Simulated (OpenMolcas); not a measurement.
# CH6AlNO (SMILES [CH3][Al]([NH2])[OH]): a chain of runs

Aim: a series of 9 runs (HF/6-31G*, CASSCF(2,2)/6-31G*, CASPT2(2,2)/6-31G*, CASPT2[IPEA 0](2,2)/6-31G*, SC-NEVPT2(2,2)/6-31G*, PC-NEVPT2(2,2)/6-31G*, MC-PDFT[tPBE](2,2)/6-31G*, MC-PDFT[ftPBE](2,2)/6-31G*, and more) of CH6AlNO. 

The calculation is run with OpenMolcas 26.06.

1 further run of the same task is left out (set aside as unsound or not needed).

## 1. The structure to begin with

CH6AlNO: 10 atoms, total charge 0, spin state singlet. SMILES: `[CH3][Al]([NH2])[OH]`. The C1–H5 distance was set to 1.969 Å, away from the relaxed value. At this shape a bond of the SMILES string is far longer than usual.

Bond lengths: C1–Al2 1.941 Å, Al2–N3 1.771 Å, Al2–O4 1.701 Å, C1–H6 1.094 Å, C1–H7 1.093 Å, N3–H8 1.007 Å, N3–H9 1.006 Å, O4–H10 0.955 Å. Angles: C1–Al2–N3 121.8°, C1–Al2–O4 118.1°, N3–Al2–O4 120.1°, Al2–C1–H6 110.9°, Al2–C1–H7 112.4°, Al2–N3–H8 123.8°, Al2–N3–H9 126.3°, Al2–O4–H10 124.7°, H6–C1–H7 107.7°, H8–N3–H9 109.9°.

## 2. A single-point energy at HF/6-31G(d) (spherical functions) (run 1)

step1.inp

```
* CH6AlNO Hartree-Fock
>>> EXPORT MOLCAS_PRINT=2
&GATEWAY
BasLib=$CurrDir
Coord
10
angstrom
C       -0.959111       0.885407       0.724389
Al       0.657289      -0.185793       0.650389
N        0.794689      -1.727393       1.511089
O        1.962989       0.397507      -0.270111
H       -1.627800       1.276900      -1.085300
H       -0.767511       1.849607       1.204189
H       -1.760811       0.391607       1.278989
H        0.057389      -2.124793       2.070089
H        1.598489      -2.332993       1.523789
H        2.802089      -0.047293      -0.365811
Basis=6-31Gs
Group=NoSym
&SEWARD
&SCF
PrOrbitals=0
```

The basis set 6-31G* is read from a file made from the Basis Set Exchange's data (not shown).

Command:

```
export MOLCAS_MEM=1860
pymolcas step1.inp > step1.log
```

The log of the run:

```text
--- Start Module: gateway ---
[...]
--- Stop Module: gateway /rc=_RC_ALL_IS_WELL_ ---
--- Start Module: seward ---
[...]
      Basis functions           72
--- Stop Module: seward /rc=_RC_ALL_IS_WELL_ ---
[...]
--- Start Module: scf ---
[...]
       Convergence after  11 Iterations
[...]
::    Total SCF energy                               -412.5229930793
[...]
      Total spin, S                                     0.0000000000
[...]
      Total electronic charge=   40.000000
      Total            charge=   -0.000000
[...]
      Dipole Moment (debye):
      Origin of the operator (angstrom)=    0.6538   -0.1761    0.6363
                   X=  9.7151E-01               Y= -2.2260E+00               Z=  2.3085E+00           Total=  3.3508E+00
      Quadrupole Moment (debye*angstrom):
[...]
--- Stop Module: scf /rc=_RC_ALL_IS_WELL_ ---
[...]
```

Run time: 5.7 s. Hardware: 1 thread of Intel Xeon Platinum 8259CL at 2.50GHz (Skylake/Cascade Lake), shared host; peak memory 0.42 GiB.

## 3. The energy at CASSCF(2,2)/6-31G(d) (spherical functions) (run 2)

step2.inp

```
* CH6AlNO CASSCF

&GATEWAY
  BasLib
  $CurrDir
  Coord
  10
  angstrom
  C       -0.959111       0.885407       0.724389
  Al       0.657289      -0.185793       0.650389
  N        0.794689      -1.727393       1.511089
  O        1.962989       0.397507      -0.270111
  H       -1.627800       1.276900      -1.085300
  H       -0.767511       1.849607       1.204189
  H       -1.760811       0.391607       1.278989
  H        0.057389      -2.124793       2.070089
  H        1.598489      -2.332993       1.523789
  H        2.802089      -0.047293      -0.365811
  Basis
  6-31Gs
  Group
  NoSym

&SEWARD

&RASSCF
  FileOrb
  $CurrDir/step1.ScfOrb
  Spin
  1
  Nactel
  2 0 0
  Inactive
  19
  Ras2
  2
  OrbListing
  NoCore
```

The basis set 6-31G* is read from a file made from the Basis Set Exchange's data (not shown).

Command:

```
export MOLCAS_MEM=1860
pymolcas step2.inp > step2.log
```

The log of the run:

```text
--- Start Module: gateway ---
[...]
--- Stop Module: gateway /rc=_RC_ALL_IS_WELL_ ---
--- Start Module: seward ---
[...]
      Basis functions           72
--- Stop Module: seward /rc=_RC_ALL_IS_WELL_ ---
[...]
--- Start Module: rasscf ---
[...]
      Number of active orbitals                  2
[...]
      Spin quantum number                      0.0
[...]
      Active orbitals                            2
[...]
      Number of CSFs                             3
[...]
      Number of root(s) required                 1
[...]
      Convergence after 13 iterations
[...]
      printout of CI-coefficients larger than  0.05 for root  1
      energy=    -412.573658
      conf/sym  11     Coeff  Weight
             1  20   0.95012 0.90274
             3  02  -0.31187 0.09726
      Natural orbitals and occupation numbers for root  1
      sym 1:   1.805472   0.194528
      ************************************************************************************************************************
      *                                                    Final results                                                     *
[...]
::    RASSCF root number  1 Total energy:   -412.57365760
[...]
      Total electronic charge=   40.000000
      Total            charge=   -0.000000
[...]
      Dipole Moment (debye):
      Origin of the operator (angstrom)=    0.6538   -0.1761    0.6363
                   X=  8.0801E-01               Y= -2.1177E+00               Z=  1.8583E+00           Total=  2.9310E+00
      Quadrupole Moment (debye*angstrom):
[...]
--- Stop Module: rasscf /rc=_RC_ALL_IS_WELL_ ---
[...]
```

It took 7.5 s on 1 thread of Intel Xeon Platinum 8259CL at 2.50GHz (Skylake/Cascade Lake), shared host; peak memory 0.42 GiB.

Runs 3 to 5 aren't shown in full; the table further down has their settings and results.

## 4. A single-point energy at PC-NEVPT2(2,2)/6-31G(d) (spherical functions) (run 6)

step6.input

```
&GATEWAY
 BasLib = $CurrDir
 Coord
 10
 angstrom
 C       -0.959111       0.885407       0.724389
 Al       0.657289      -0.185793       0.650389
 N        0.794689      -1.727393       1.511089
 O        1.962989       0.397507      -0.270111
 H       -1.627800       1.276900      -1.085300
 H       -0.767511       1.849607       1.204189
 H       -1.760811       0.391607       1.278989
 H        0.057389      -2.124793       2.070089
 H        1.598489      -2.332993       1.523789
 H        2.802089      -0.047293      -0.365811
 Basis = 6-31Gs
 Group = NoSym

&SEWARD

&RASSCF
 FileOrb = $CurrDir/step2.RasOrb
 Spin = 1
 Nactel = 2 0 0
 Inactive = 19
 Ras2 = 2
 OrbListing = NoCore

&CASPT2
 PC-NEVPT2
 Frozen = 8
```

The basis set 6-31G* is read from a file made from the Basis Set Exchange's data (not shown).

Command:

```
export MOLCAS_MEM=1860
pymolcas step6.input > step6.log
```

The log of the run:

```text
--- Start Module: gateway ---
[...]
--- Stop Module: gateway /rc=_RC_ALL_IS_WELL_ ---
[...]
      Basis functions           72
[...]
--- Start Module: rasscf ---
[...]
      Number of active orbitals                  2
[...]
      Spin quantum number                      0.0
[...]
      Active orbitals                            2
[...]
      Number of CSFs                             3
[...]
      Number of root(s) required                 1
[...]
      Convergence after  4 iterations
[...]
      printout of CI-coefficients larger than  0.05 for root  1
      energy=    -412.573658
      conf/sym  11     Coeff  Weight
             1  20   0.95012 0.90274
             3  02  -0.31187 0.09726
      Natural orbitals and occupation numbers for root  1
      sym 1:   1.805471   0.194529
      ************************************************************************************************************************
      *                                                    Final results                                                     *
[...]
::    RASSCF root number  1 Total energy:   -412.57365760
[...]
      Total electronic charge=   40.000000
      Total            charge=   -0.000000
[...]
      Dipole Moment (debye):
      Origin of the operator (angstrom)=    0.6538   -0.1761    0.6363
                   X=  8.0801E-01               Y= -2.1177E+00               Z=  1.8583E+00           Total=  2.9310E+00
      Quadrupole Moment (debye*angstrom):
[...]
--- Stop Module: rasscf /rc=_RC_ALL_IS_WELL_ ---
[...]
--- Start Module: caspt2 ---
[...]
 ###    WARNING: User changed nr of frozen orbitals.                         ###
 ###############################################################################
[...]
      E2 (Variational):          -0.5053015287
[...]
      E2 (Variational):          -0.5052406853
      Total energy:            -413.0788982898
[...]
      Reference weight:           0.86021
[...]
::    PC-NEVPT2 Root  1     Total energy:   -413.07895913
[...]
--- Stop Module: caspt2 /rc=_RC_ALL_IS_WELL_ ---
[...]
```

Run time: 5.7 s. Hardware: 1 thread of Intel Xeon Platinum 8259CL at 2.50GHz (Skylake/Cascade Lake), shared host; peak memory 0.42 GiB.

Runs 7 to 8 aren't shown in full; the table further down has their settings and results.

## 5. A single-point energy at MRCI(2,2)/6-31G(d) (spherical functions) (run 9)

step9.input

```
>>> EXPORT MOLCAS_PRINT=2
&GATEWAY
BASLIB
$CurrDir
COORD
10
angstrom
C       -0.959111       0.885407       0.724389
Al       0.657289      -0.185793       0.650389
N        0.794689      -1.727393       1.511089
O        1.962989       0.397507      -0.270111
H       -1.627800       1.276900      -1.085300
H       -0.767511       1.849607       1.204189
H       -1.760811       0.391607       1.278989
H        0.057389      -2.124793       2.070089
H        1.598489      -2.332993       1.523789
H        2.802089      -0.047293      -0.365811
BASIS
6-31Gs
GROUP
NoSym
&SEWARD
&RASSCF
FILEORB
$CurrDir/step2.RasOrb
SPIN
1
NACTEL
2 0 0
INACTIVE
19
RAS2
2
ORBLISTING
NoCore
&MOTRA
LUMORB
FROZEN
8
&GUGA
ELECTRONS
24
SPIN
1
INACTIVE
11
ACTIVE
2
CIALL
1
&MRCI
SDCI
```

The basis set 6-31G* is read from a file made from the Basis Set Exchange's data (not shown).

Command:

```
export MOLCAS_MEM=1860
pymolcas step9.input > step9.log
```

The log of the run:

```text
--- Start Module: gateway ---
[...]
--- Stop Module: gateway /rc=_RC_ALL_IS_WELL_ ---
[...]
      Basis functions           72
[...]
      Number of active orbitals                  2
[...]
      Spin quantum number                      0.0
[...]
      Active orbitals                            2
[...]
      Number of CSFs                             3
[...]
      Number of root(s) required                 1
[...]
      Convergence after  4 iterations
[...]
      printout of CI-coefficients larger than  0.05 for root  1
      energy=    -412.573658
      conf/sym  11     Coeff  Weight
             1  20   0.95012 0.90274
             3  02  -0.31187 0.09726
      Natural orbitals and occupation numbers for root  1
      sym 1:   1.805471   0.194529
      ************************************************************************************************************************
      *                                                    Final results                                                     *
[...]
::    RASSCF root number  1 Total energy:   -412.57365760
[...]
      Dipole Moment (debye):
      Origin of the operator (angstrom)=    0.6538   -0.1761    0.6363
                   X=  8.0801E-01               Y= -2.1177E+00               Z=  1.8583E+00           Total=  2.9310E+00
      Quadrupole Moment (debye*angstrom):
[...]
      *** WARNING: Default frozen orbitals is overwritten by user input.
      *** Default values:   5
[...]
--- Start Module: guga ---
[...]
--- Stop Module: guga /rc=_RC_ALL_IS_WELL_ ---
--- Start Module: mrci ---
[...]
       (But an ACPF correction will be computed)
       USE THE DEFAULT ACPF G-VALUE GFAC=   8.3333333333333329E-002
[...]
                      CI ENERGY:  -413.04454488
[...]
                ACPF CORRECTION:    -0.06022590
[...]
      Total electronic charge=   40.000000
      Total            charge=    0.000000
[...]
     ACPF CORRECTION:     -0.06022590
[...]
  CI State   1     Total energy:   -413.04454488     QDav:     -0.06647389     QACPF:     -0.06022590
[...]
--- Stop Module: mrci /rc=_RC_ALL_IS_WELL_ ---
[...]
```

Run time: 25 s. Hardware: 1 thread of Intel Xeon Platinum 8259CL at 2.50GHz (Skylake/Cascade Lake), shared host; peak memory 0.42 GiB.

## 6. All runs side by side

```tsv
run	level	active rule	inactive	energy (Eh)	dipole moment (D) of the reference	wall time
1	HF/6-31G* (spherical functions)	–	–	-412.522993	3.35	5.7 s
2	CASSCF(2,2)/6-31G* (spherical functions)	frontier window	19	-412.573658	2.93	7.5 s
3	CASPT2(2,2)/6-31G* (spherical functions)	frontier window	19	-413.079664	2.93	6.6 s
4	CASPT2[IPEA 0](2,2)/6-31G* (spherical functions)	frontier window	19	-413.081065	2.93	6.6 s
5	SC-NEVPT2(2,2)/6-31G* (spherical functions)	frontier window	19	-413.078898	2.93	6 s
6	PC-NEVPT2(2,2)/6-31G* (spherical functions)	frontier window	19	-413.078959	2.93	5.7 s
7	MC-PDFT[tPBE](2,2)/6-31G* (spherical functions)	frontier window	19	-413.691242	2.93	6.9 s
8	MC-PDFT[ftPBE](2,2)/6-31G* (spherical functions)	frontier window	19	-413.820186	2.93	6.9 s
9	MRCI(2,2)/6-31G* (spherical functions)	frontier window	19	-413.044545	2.93	25 s
```

## 7. Outcome

| quantity | value |
| --- | --- |
| run 9, MRCI(2,2)/6-31G*: total energy | -413.04454 Eh |
| run 9, MRCI(2,2)/6-31G*: dipole moment (CASSCF density) | 2.93 D |

What this shows: Below the HF energy at the same shape and in the same basis (6-31G*): CASSCF(2,2) -50.7 mEh; CASPT2(2,2) -556.7 mEh; CASPT2[IPEA 0](2,2) -558.1 mEh; SC-NEVPT2(2,2) -555.9 mEh; PC-NEVPT2(2,2) -556.0 mEh; MRCI(2,2) -521.6 mEh. Active-space methods hold only the correlation inside their space unless a perturbation or CI step follows. All runs together took 77 s, the longest 25 s.
